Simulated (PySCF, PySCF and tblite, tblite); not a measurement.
# C7H11N: a path driven as pyramidal inversion, and NMR exchange

How fast is pyramidal inversion in C7H11N (`C=CCC1=CCN1C`), and when do the exchanging lines merge?

Programs: PySCF 2.14.0 with density-fitted response routines of our own, and tblite 0.8.0. All values are computed, except where a source is named. Atoms count from 0 throughout.

### 1 The molecule as given

19 atoms, charge 0, multiplicity 1; geometry from: force field or distance geometry start.

Bonds of the start (Å): C0–C1 1.34, C0–H8 1.09, C0–H9 1.08, C1–C2 1.51, C1–H10 1.08, C2–C3 1.59, C2–H11 1.09, C2–H12 1.11, C3–C4 1.35, C3–N6 1.32, C4–C5 1.51, C4–H13 1.08, C5–H14 1.09, C5–H15 1.09, C5–N6 1.44, C7–H16 1.09, C7–H17 1.09, C7–H18 1.10, N6–C7 1.45.

### 2 GFN2-xTB relaxation, start minimum

The job: settings as JSON, then the geometry in Å.

```
{"job": {"xc": "GFN2-xTB", "basis": "xTB", "kind": "relax"}, "charge": 0, "multiplicity": 1}
C      2.144100     1.878700     0.404600
C      1.900100     0.624200     0.009700
C      1.122900    -0.384900     0.814700
C     -0.125800    -0.902800    -0.018500
C     -0.305600    -2.009200    -0.778800
C     -1.654700    -1.461000    -1.171400
N     -1.363500    -0.478500    -0.158900
C     -1.682100     0.918700    -0.369200
H      1.753900     2.267200     1.343600
H      2.715100     2.552800    -0.211100
H      2.310400     0.271000    -0.928900
H      1.757000    -1.230800     1.070000
H      0.747700     0.051300     1.762400
H      0.299500    -2.845600    -1.109800
H     -1.748800    -1.035600    -2.175500
H     -2.530300    -2.064300    -0.911600
H     -1.407300     1.517500     0.502000
H     -1.175000     1.309600    -1.254000
H     -2.767300     1.030900    -0.518200
```

The run is started by

```console
$ OMP_NUM_THREADS=1 python ens_run.py task.json out
```

One launch serves the whole session.

Output:

```text
step      E/eV     max force
  0    -637.19163    5.648
  1    -637.49248    2.571
  2    -637.57562    0.894
  3    -637.60605    0.579
  4    -637.62398    0.425
  5    -637.63751    0.195
  6    -637.64235    0.189
  7    -637.64785    0.195
  8    -637.65135    0.181
  9    -637.65421    0.129
 10    -637.65614    0.095
 11    -637.65754    0.093
 12    -637.65870    0.089
 13    -637.65958    0.081
 14    -637.66029    0.069
 15    -637.66098    0.059
 16    -637.66175    0.074
 17    -637.66246    0.064
 18    -637.66294    0.039
 19    -637.66324    0.034
 20    -637.66348    0.034
 21    -637.66374    0.040
 22    -637.66399    0.040
 23    -637.66421    0.030
 24    -637.66440    0.028
 25    -637.66457    0.026
 26    -637.66475    0.035
 27    -637.66493    0.029
 28    -637.66507    0.025
 29    -637.66519    0.024
 30    -637.66530    0.022
 31    -637.66542    0.028
 32    -637.66557    0.030
 33    -637.66571    0.029
 34    -637.66586    0.030
 35    -637.66603    0.028
 36    -637.66622    0.034
 37    -637.66641    0.036
 38    -637.66657    0.032
 39    -637.66670    0.025
 40    -637.66681    0.026
 41    -637.66689    0.017
 42    -637.66694    0.017
 43    -637.66697    0.014
 44    -637.66702    0.020
 45    -637.66707    0.022
 46    -637.66714    0.020
 47    -637.66722    0.023
 48    -637.66733    0.023
 49    -637.66747    0.033
 50    -637.66766    0.043
 51    -637.66788    0.044
 52    -637.66811    0.032
 53    -637.66831    0.035
 54    -637.66846    0.031
 55    -637.66856    0.025
 56    -637.66863    0.022
 57    -637.66870    0.019
 58    -637.66878    0.021
 59    -637.66884    0.017
 60    -637.66888    0.018
 61    -637.66891    0.014
 62    -637.66894    0.013
 63    -637.66897    0.017
 64    -637.66901    0.023
 65    -637.66905    0.022
 66    -637.66911    0.017
 67    -637.66916    0.017
 68    -637.66920    0.016
 69    -637.66924    0.016
 70    -637.66928    0.017
 71    -637.66931    0.016
 72    -637.66933    0.011
 73    -637.66935    0.008
 74    -637.66936    0.009
 75    -637.66938    0.009
 76    -637.66939    0.010
 77    -637.66941    0.012
 78    -637.66944    0.013
 79    -637.66947    0.015
 80    -637.66950    0.012
 81    -637.66952    0.011
 82    -637.66953    0.010
 83    -637.66955    0.011
 84    -637.66956    0.010
 85    -637.66958    0.009
 86    -637.66959    0.010
 87    -637.66961    0.010
 88    -637.66963    0.012
 89    -637.66965    0.014
 90    -637.66967    0.011
 91    -637.66969    0.009
 92    -637.66971    0.010
 93    -637.66974    0.013
 94    -637.66978    0.013
 95    -637.66982    0.012
 96    -637.66985    0.012
 97    -637.66988    0.013
 98    -637.66990    0.013
 99    -637.66993    0.011
100    -637.66995    0.010
101    -637.66997    0.010
102    -637.67000    0.009
103    -637.67001    0.009
104    -637.67003    0.006
105    -637.67003    0.005
106    -637.67003    0.004
107    -637.67004    0.004
108    -637.67004    0.004
109    -637.67004    0.005
110    -637.67005    0.006
111    -637.67005    0.006
112    -637.67006    0.005
113    -637.67006    0.006
114    -637.67007    0.006
115    -637.67007    0.007
116    -637.67008    0.008
117    -637.67009    0.008
118    -637.67010    0.005
119    -637.67011    0.006
120    -637.67011    0.006
121    -637.67012    0.009
122    -637.67013    0.010
123    -637.67014    0.009
124    -637.67016    0.008
125    -637.67017    0.010
126    -637.67019    0.011
127    -637.67021    0.012
128    -637.67022    0.008
129    -637.67023    0.005
130    -637.67024    0.004
131    -637.67024    0.004
132    -637.67024    0.004
133    -637.67025    0.004
134    -637.67025    0.004
135    -637.67025    0.004
136    -637.67025    0.006
137    -637.67026    0.006
138    -637.67026    0.008
139    -637.67027    0.009
140    -637.67028    0.007
141    -637.67029    0.007
142    -637.67030    0.010
143    -637.67032    0.013
144    -637.67034    0.013
145    -637.67036    0.012
146    -637.67037    0.007
147    -637.67038    0.008
148    -637.67039    0.006
149    -637.67039    0.006
150    -637.67040    0.006
151    -637.67041    0.006
152    -637.67041    0.008
153    -637.67042    0.007
154    -637.67043    0.006
155    -637.67043    0.005
156    -637.67044    0.004
157    -637.67044    0.004
158    -637.67044    0.003
```

Gain 0.479 eV; displacement 0.15 Å root mean square.

### 3 Relaxed scan, inversion

The job: settings as JSON, then the geometry in Å.

```
{"job": {"xc": "GFN2-xTB", "basis": "xTB", "coordinate": [["t", [3, 5, 7, 6], 0.3333333333333333], ["t", [5, 7, 3, 6], 0.3333333333333333], ["t", [7, 3, 5, 6], 0.3333333333333333]], "kind": "drive"}, "charge": 0, "multiplicity": 1}
C      1.971454     1.881092     0.450932
C      1.834343     0.640836     0.022772
C      1.117268    -0.444620     0.771963
C     -0.023542    -0.965871    -0.029551
C     -0.280021    -2.019754    -0.821283
C     -1.652168    -1.464994    -1.104146
N     -1.314029    -0.400991    -0.134040
C     -1.550517     0.986555    -0.429762
H      1.575820     2.200433     1.401903
H      2.490177     2.630195    -0.123096
H      2.237879     0.341362    -0.936022
H      1.809810    -1.269172     0.963081
H      0.747371    -0.060047     1.724588
H      0.198396    -2.945526    -1.061170
H     -1.804861    -1.093564    -2.118241
H     -2.507741    -2.065266    -0.792849
H     -1.145719     1.592547     0.379494
H     -1.087311     1.312709    -1.372162
H     -2.626411     1.153324    -0.491273
```

Output:

```text
point  coordinate     E/eV
  0    -25.900     -637.64278
  1    -17.600     -637.58821
  2     -8.900     -637.53926
  3     -0.200     -637.51307
  4      8.600     -637.51647
  5     17.300     -637.54361
  6     25.800     -637.63356
  7     33.400     -637.65963
```

The highest point is number 3, 3.0 kcal/mol above the first.

### 4 Nudged elastic band, leg 1

The job, as its differences from that of step 3:

```diff
@@ -1,2 +1,2 @@
-{"job": {"xc": "GFN2-xTB", "basis": "xTB", "coordinate": [["t", [3, 5, 7, 6], 0.3333333333333333], ["t", [5, 7, 3, 6], 0.3333333333333333], ["t", [7, 3, 5, 6], 0.3333333333333333]], "kind": "drive"}, "charge": 0, "multiplicity": 1}
+{"job": {"xc": "GFN2-xTB", "basis": "xTB", "kind": "neb"}, "charge": 0, "multiplicity": 1}
 C      1.971454     1.881092     0.450932
```

Output:

```text
image   E - E0 / eV
  0       0.0000
  1       0.0601
  2       0.1593
  3       0.0955
  4       0.0532
  5       0.0225
  6       0.0098
```

The highest point is number 2, 3.7 kcal/mol above the first.

### 5 Saddle search, leg 1

The job: settings as JSON, then the geometry in Å.

```
{"job": {"xc": "GFN2-xTB", "basis": "xTB", "kind": "saddle"}, "charge": 0, "multiplicity": 1}
C      1.992580     1.882279     0.643557
C      1.863173     0.646236     0.200951
C      1.137901    -0.446920     0.927147
C      0.022715    -0.973191     0.093209
C     -0.333896    -2.137901    -0.488428
C     -1.584878    -1.468293    -1.017545
N     -1.080431    -0.269259    -0.359664
C     -1.598829     1.044931    -0.202693
H      1.581715     2.191259     1.591525
H      2.513694     2.640399     0.083739
H      2.278949     0.358307    -0.755577
H      1.823712    -1.271011     1.141171
H      0.743011    -0.067437     1.873937
H      0.056578    -3.126980    -0.561480
H     -1.657575    -1.379546    -2.101720
H     -2.532547    -1.823053    -0.607467
H     -1.207116     1.486148     0.714673
H     -1.329256     1.705072    -1.040853
H     -2.689498     1.008960    -0.134482
```

Output:

```text
step      E/eV     max force
  0    -637.51111   0.0508
  1    -637.51296   0.1018
  2    -637.51216   0.0274
  3    -637.51330   0.0381
  4    -637.51425   0.0574
  5    -637.51500   0.0290
  6    -637.51613   0.0874
  7    -637.51558   0.0303
  8    -637.51605   0.0079
  9    -637.51666   0.0529
 10    -637.51632   0.0071
 11    -637.51669   0.0080
 12    -637.51705   0.0194
 13    -637.51733   0.0278
 14    -637.51763   0.0213
 15    -637.51800   0.0451
 16    -637.51781   0.0121
 17    -637.51807   0.0133
 18    -637.51832   0.0152
 19    -637.51854   0.0156
 20    -637.51875   0.0143
 21    -637.51902   0.0135
 22    -637.51924   0.0207
 23    -637.51944   0.0229
 24    -637.51961   0.0222
 25    -637.51977   0.0485
 26    -637.51974   0.0070
 27    -637.51985   0.0124
 28    -637.51994   0.0152
 29    -637.52003   0.0175
 30    -637.52009   0.0153
 31    -637.52014   0.0059
 32    -637.52014   0.0030
lowest wavenumbers (cm-1): -225.7 39.9 72.0 80.0 147.4 217.0
```

Point group C1; 1 imaginary mode, 226i cm⁻¹, carried by N6, C7, C4. Steps downhill from it reached both ends.

### 6 Shieldings, start: PBE0/pcSseg-1

The job: settings as JSON, then the geometry in Å.

```
{"job": {"kind": "nmr", "xc": "PBE0", "basis": "pcSseg-1", "pop": false}, "charge": 0, "multiplicity": 1}
C      1.971454     1.881092     0.450932
C      1.834343     0.640836     0.022772
C      1.117268    -0.444620     0.771963
C     -0.023542    -0.965871    -0.029551
C     -0.280021    -2.019754    -0.821283
C     -1.652168    -1.464994    -1.104146
N     -1.314029    -0.400991    -0.134040
C     -1.550517     0.986555    -0.429762
H      1.575820     2.200433     1.401903
H      2.490177     2.630195    -0.123096
H      2.237879     0.341362    -0.936022
H      1.809810    -1.269172     0.963081
H      0.747371    -0.060047     1.724588
H      0.198396    -2.945526    -1.061170
H     -1.804861    -1.093564    -2.118241
H     -2.507741    -2.065266    -0.792849
H     -1.145719     1.592547     0.379494
H     -1.087311     1.312709    -1.372162
H     -2.626411     1.153324    -0.491273
```

Output:

```text
coarse grid: 15488 points
cycle   1  E = -327.4916861089  dE =  1.164e+00  |g| = 4.111e-01  |ddm| = 3.874e+00
cycle   2  E = -327.4939934159  dE = -2.307e-03  |g| = 4.154e-01  |ddm| = 8.131e-01
cycle   3  E = -327.5375040848  dE = -4.351e-02  |g| = 7.300e-02  |ddm| = 4.197e-01
cycle   4  E = -327.5383762455  dE = -8.722e-04  |g| = 4.237e-02  |ddm| = 9.900e-02
cycle   5  E = -327.5388177197  dE = -4.415e-04  |g| = 9.034e-03  |ddm| = 4.344e-02
cycle   6  E = -327.5388326429  dE = -1.492e-05  |g| = 3.588e-03  |ddm| = 1.055e-02
cycle   7  E = -327.5388352447  dE = -2.602e-06  |g| = 5.217e-04  |ddm| = 2.985e-03
final grid: 148544 points
cycle   8  E = -327.5860968832  dE = -4.392e-05  |g| = 8.162e-03  |ddm| = 3.537e-02
cycle   9  E = -327.5860932913  dE =  3.592e-06  |g| = 9.050e-03  |ddm| = 1.788e-02
cycle  10  E = -327.5861142240  dE = -2.093e-05  |g| = 1.697e-03  |ddm| = 9.849e-03
cycle  11  E = -327.5861149126  dE = -6.886e-07  |g| = 2.281e-04  |ddm| = 1.554e-03
cycle  12  E = -327.5861149240  dE = -1.143e-08  |g| = 7.854e-05  |ddm| = 3.058e-04
cycle  13  E = -327.5861149254  dE = -1.324e-09  |g| = 2.622e-05  |ddm| = 9.765e-05
cycle  14  E = -327.5861149255  dE = -1.605e-10  |g| = 8.005e-06  |ddm| = 3.101e-05
converged SCF energy = -327.5861149255

GIAO shielding tensors (ppm)
atom      isotropic    diamagn.    paramagn.     s11        s22        s33       span
  0 C       63.923     253.839    -189.916    -47.885     81.957    157.697    205.581
  1 C       40.525     256.793    -216.268    -81.321     50.605    152.292    233.613
  2 C      146.990     245.306     -98.317    129.313    150.177    161.479     32.166
  3 C       22.364     257.725    -235.361    -74.758     28.383    113.466    188.224
  4 C       80.720     257.454    -176.734     -3.998     90.901    155.258    159.256
  5 C      125.714     252.197    -126.483    104.435    116.856    155.852     51.417
  6 N      166.236     323.440    -157.204    107.216    179.018    212.475    105.259
  7 C      146.016     247.639    -101.623    122.196    137.872    177.980     55.785
  8 H       26.289      31.422      -5.133     22.603     26.134     30.129      7.526
  9 H       26.387      28.961      -2.574     23.374     25.624     30.163      6.789
 10 H       25.693      31.782      -6.089     22.893     25.611     28.575      5.681
 11 H       28.519      29.546      -1.027     24.763     27.709     33.085      8.322
 12 H       28.752      31.301      -2.550     26.221     27.862     32.173      5.952
 13 H       26.581      34.179      -7.598     24.718     25.397     29.627      4.910
 14 H       28.510      31.125      -2.615     26.374     27.206     31.952      5.577
 15 H       27.755      29.403      -1.647     24.307     25.825     33.135      8.828
 16 H       28.694      32.293      -3.599     24.558     27.927     33.597      9.039
 17 H       29.565      31.546      -1.981     26.470     27.379     34.845      8.375
 18 H       29.119      29.624      -0.505     25.072     26.997     35.288     10.216
```

Wall time 56 s (1 thread of Intel Xeon at 2.70GHz, shared host); peak memory 0.87 GiB.

This run: HOMO -5.64 eV, LUMO 0.09 eV; dipole 0.73 D.

(Continued in part 2 of 2.)
